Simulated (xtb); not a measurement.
**CH8P2Si (SMILES C[SiH](P)P) at 3 levels**

We compute a comparison of 3 runs (GFN-FF, GFN0-xTB, GFN1-xTB) of CH8P2Si. 

Program for the calculation: xtb 6.7.1.

5 further runs of the same task are left out: 5 set aside as unsound or not needed.

**1. The structure to begin with**

CH8P2Si has 12 atoms, charge 0, and is taken as a singlet. As SMILES, `C[SiH](P)P`. The shape is that of a GFN2-xTB optimisation. This is one conformer, not always the lowest.

Bond lengths: C1–Si2 1.905 Å, Si2–P3 2.253 Å, Si2–P4 2.255 Å, C1–H5 1.087 Å, C1–H6 1.086 Å, C1–H7 1.086 Å, Si2–H8 1.480 Å, P3–H9 1.384 Å, P3–H10 1.383 Å, P4–H11 1.383 Å, P4–H12 1.384 Å. Some angles: C1–Si2–P3 107.3°, C1–Si2–P4 107.3°, P3–Si2–P4 107.5°, C1–Si2–H8 108.8°, P3–Si2–H8 112.8°, P4–Si2–H8 112.8°, Si2–C1–H5 110.3°, Si2–C1–H6 111.4°, Si2–C1–H7 111.4°, Si2–P3–H9 95.3°.

**2. Energy and forces at GFN-FF (run 1)**

Contents of geom.xyz:

```xyz
12

C     -0.48418     1.26429    -1.09304
Si    -0.12458    -0.02467     0.26306
P      2.06173     0.14071     0.78180
P     -0.45284    -2.06292    -0.64516
H      0.15649     1.09406    -1.95455
H     -0.30062     2.27362    -0.73786
H     -1.51493     1.20805    -1.43044
H     -1.01051     0.23858     1.41846
H      1.99367    -0.69179     1.88572
H      1.90208     1.27751     1.55241
H     -1.83216    -1.97638    -0.60010
H     -0.39416    -2.74106     0.55970
```

On the command line:

```bash
$ xtb geom.xyz --grad --chrg 0 --gfnff | tee run.log
```

Standard output:

```text
* xtb version 6.7.1
[...]
         ::                     SUMMARY                     ::
         :::::::::::::::::::::::::::::::::::::::::::::::::::::
         :: total energy              -1.199448893993 Eh    ::
         :: gradient norm              0.020386244666 Eh/a0 ::
         ::.................................................::
         :: bond energy               -1.251383329912 Eh    ::
         :: angle energy               0.013065559525 Eh    ::
         :: torsion energy             0.000050957953 Eh    ::
         :: repulsion energy           0.048138905328 Eh    ::
         :: electrostat energy        -0.001928807849 Eh    ::
         :: dispersion energy         -0.007305519302 Eh    ::
         :: HB energy                 -0.000000041197 Eh    ::
         :: XB energy                  0.000000000000 Eh    ::
         :: bonded atm energy         -0.000086618539 Eh    ::
         :: external energy            0.000000000000 Eh    ::
         :: add. restraining           0.000000000000 Eh    ::
         :: total charge              -0.000000000000 e     ::
[...]
molecular dipole:
                 x           y           z       tot (Debye)
 q only:       -0.085       0.073       0.036       0.300
           -------------------------------------------------
          | TOTAL ENERGY               -1.199448893993 Eh   |
          | GRADIENT NORM               0.020386244666 Eh/α |
           -------------------------------------------------
########################################################################
[WARNING] Runtime exception occurred
-1- gfnff_setup: Could not read topology file.
########################################################################
[...]
```

Standard error:

```text
normal termination of xtb
```

Wall time 0.021 s (1 thread of Intel Xeon 6975P-C (Granite Rapids), shared host).

**3. Energy and forces at GFN0-xTB (run 2)**

Contents of mol.xyz:

```xyz
12
start
C     -0.48418     1.26429    -1.09304
Si    -0.12458    -0.02467     0.26306
P      2.06173     0.14071     0.78180
P     -0.45284    -2.06292    -0.64516
H      0.15649     1.09406    -1.95455
H     -0.30062     2.27362    -0.73786
H     -1.51493     1.20805    -1.43044
H     -1.01051     0.23858     1.41846
H      1.99367    -0.69179     1.88572
H      1.90208     1.27751     1.55241
H     -1.83216    -1.97638    -0.60010
H     -0.39416    -2.74106     0.55970
```

On the command line:

```bash
$ xtb mol.xyz --gfn 0 --grad -P 1 | tee out.txt
```

Standard output:

```text
* xtb version 6.7.1
[...]
          :  # basis functions                  50          :
[...]
          :  # electrons                        26          :
[...]
 Zeroth order Hamiltonian       ...        0 min,  0.000 sec (  9.725%)
[...]
         ::                     SUMMARY                     ::
         :::::::::::::::::::::::::::::::::::::::::::::::::::::
         :: total energy             -13.221573815720 Eh    ::
         :: gradient norm              0.025106924595 Eh/a0 ::
         :: HOMO-LUMO gap              3.918399092168 eV    ::
         ::.................................................::
         :: H0 energy                -13.329072843704 Eh    ::
         :: repulsion energy           0.150978671160 Eh    ::
         :: electrostat energy        -0.039810941082 Eh    ::
         :: -> Gsolv                   0.000000000000 Eh    ::
         ::    -> Gsasa                0.000000000000 Eh    ::
         ::    -> Gshift               0.000000000000 Eh    ::
         :: dispersion energy         -0.003668702093 Eh    ::
         :: short-range corr.          0.000000000000 Eh    ::
         :: add. restraining           0.000000000000 Eh    ::
         :: total charge              -0.000000000000 e     ::
         :::::::::::::::::::::::::::::::::::::::::::::::::::::
[...]
        13        2.0000           -0.3895717             -10.6008 (HOMO)
        14                         -0.2455732              -6.6824 (LUMO)
[...]
     #   Z          covCN         q      C6AA      α(0)
     1   6 C        3.649    -0.704    43.949     9.628
     2  14 Si       3.641     0.422   140.442    21.935
     3  15 P        2.887     0.025   162.858    22.874
     4  15 P        2.887     0.025   162.855    22.874
     5   1 H        0.925     0.160     1.324     1.800
     6   1 H        0.925     0.170     1.263     1.758
     7   1 H        0.925     0.170     1.263     1.758
     8   1 H        0.914    -0.112     6.000     3.831
     9   1 H        0.977    -0.043     3.915     3.092
    10   1 H        0.977    -0.035     3.738     3.021
    11   1 H        0.977    -0.035     3.736     3.020
    12   1 H        0.977    -0.043     3.915     3.092
[...]
          | TOTAL ENERGY              -13.221573815720 Eh   |
          | GRADIENT NORM               0.025106924595 Eh/α |
          | HOMO-LUMO GAP               3.918399092168 eV   |
           -------------------------------------------------
[...]
```

Standard error:

```text
normal termination of xtb
```

It took 0.029 s on 1 thread of Intel Xeon 6975P-C (Granite Rapids), shared host.

**4. Energy and forces at GFN1-xTB (run 3)**

Contents of start.xyz:

```xyz
12
start
C     -0.48418     1.26429    -1.09304
Si    -0.12458    -0.02467     0.26306
P      2.06173     0.14071     0.78180
P     -0.45284    -2.06292    -0.64516
H      0.15649     1.09406    -1.95455
H     -0.30062     2.27362    -0.73786
H     -1.51493     1.20805    -1.43044
H     -1.01051     0.23858     1.41846
H      1.99367    -0.69179     1.88572
H      1.90208     1.27751     1.55241
H     -1.83216    -1.97638    -0.60010
H     -0.39416    -2.74106     0.55970
```

On the command line:

```bash
$ xtb start.xyz --gfn 1 --json --grad --parallel 1 > xtb.out
```

Standard output:

```text
* xtb version 6.7.1
[...]
          :  # basis functions                  50          :
[...]
          :  # electrons                        26          :
[...]
          :  Hamiltonian                  GFN1-xTB          :
[...]
          :  net charge                          0          :
          :  unpaired electrons                  0          :
[...]
   *** convergence criteria satisfied after 11 iterations ***
[...]
         ::                     SUMMARY                     ::
         :::::::::::::::::::::::::::::::::::::::::::::::::::::
         :: total energy             -13.561191248519 Eh    ::
         :: gradient norm              0.029196874465 Eh/a0 ::
         :: HOMO-LUMO gap              5.158380069347 eV    ::
         ::.................................................::
         :: SCC energy               -13.683002803364 Eh    ::
         :: -> electrostatic           0.002045973615 Eh    ::
         :: repulsion energy           0.127064888647 Eh    ::
         :: dispersion energy         -0.005253333802 Eh    ::
         :: halogen bond corr.         0.000000000000 Eh    ::
         :: add. restraining           0.000000000000 Eh    ::
         :: total charge               0.000000000000 e     ::
         :::::::::::::::::::::::::::::::::::::::::::::::::::::
[...]
        13        2.0000           -0.3854298             -10.4881 (HOMO)
        14                         -0.1958628              -5.3297 (LUMO)
[...]
     #   Z sym  total        # sym  WBO       # sym  WBO       # sym  WBO
 ---------------------------------------------------------------------------
     1   6 C    3.949 --     2 Si   1.045     7 H    0.945     6 H    0.945
                             5 H    0.940
     2  14 Si   4.653 --     3 P    1.164     4 P    1.163     1 C    1.045
                             8 H    0.908
     3  15 P    3.138 --     2 Si   1.164     9 H    0.937    10 H    0.936
     4  15 P    3.137 --     2 Si   1.163    12 H    0.937    11 H    0.937
     5   1 H    0.999 --     1 C    0.940
     6   1 H    0.999 --     1 C    0.945
     7   1 H    1.000 --     1 C    0.945
     8   1 H    0.994 --     2 Si   0.908
     9   1 H    1.003 --     3 P    0.937
    10   1 H    1.002 --     3 P    0.936
    11   1 H    1.002 --     4 P    0.937
[...]
          | TOTAL ENERGY              -13.561191248519 Eh   |
          | GRADIENT NORM               0.029196874465 Eh/α |
          | HOMO-LUMO GAP               5.158380069347 eV   |
           -------------------------------------------------
[...]
```

Standard error:

```text
normal termination of xtb
```

Wall time 0.033 s (1 thread of Intel Xeon 6975P-C (Granite Rapids), shared host).

**5. All runs side by side**

```tsv
run	level	energy (Eh)	dipole moment (D)	dispersion energy (kJ/mol)	largest force (eV/Å)	wall time
1	GFN-FF	-1.199449	0.30	-19.18	0.435	0.021 s
2	GFN0-xTB	-13.221574	0.84	-9.63	0.706	0.029 s
3	GFN1-xTB	-13.561191	1.91	-13.79	0.797	0.033 s
```

**6. Outcome**

| quantity | value |
| --- | --- |
| run 3: total energy | -13.56119 Eh |
| run 3: dipole moment | 1.91 D |
| run 3: HOMO energy | -10.49 eV |
| run 3: LUMO energy | -5.33 eV |
| run 3: HOMO–LUMO gap | 5.16 eV |
| run 3: dispersion energy | -13.79 kJ/mol |
| run 3: largest force on an atom | 0.797 eV/Å |

**Reading.** The dipole moment (its size) runs from 0.30 D (GFN-FF) to 1.91 D (GFN1-xTB). Force-field and semi-empirical energies have zeros of their own, so their totals don't compare. All runs together took 0.083 s, the longest 0.033 s.
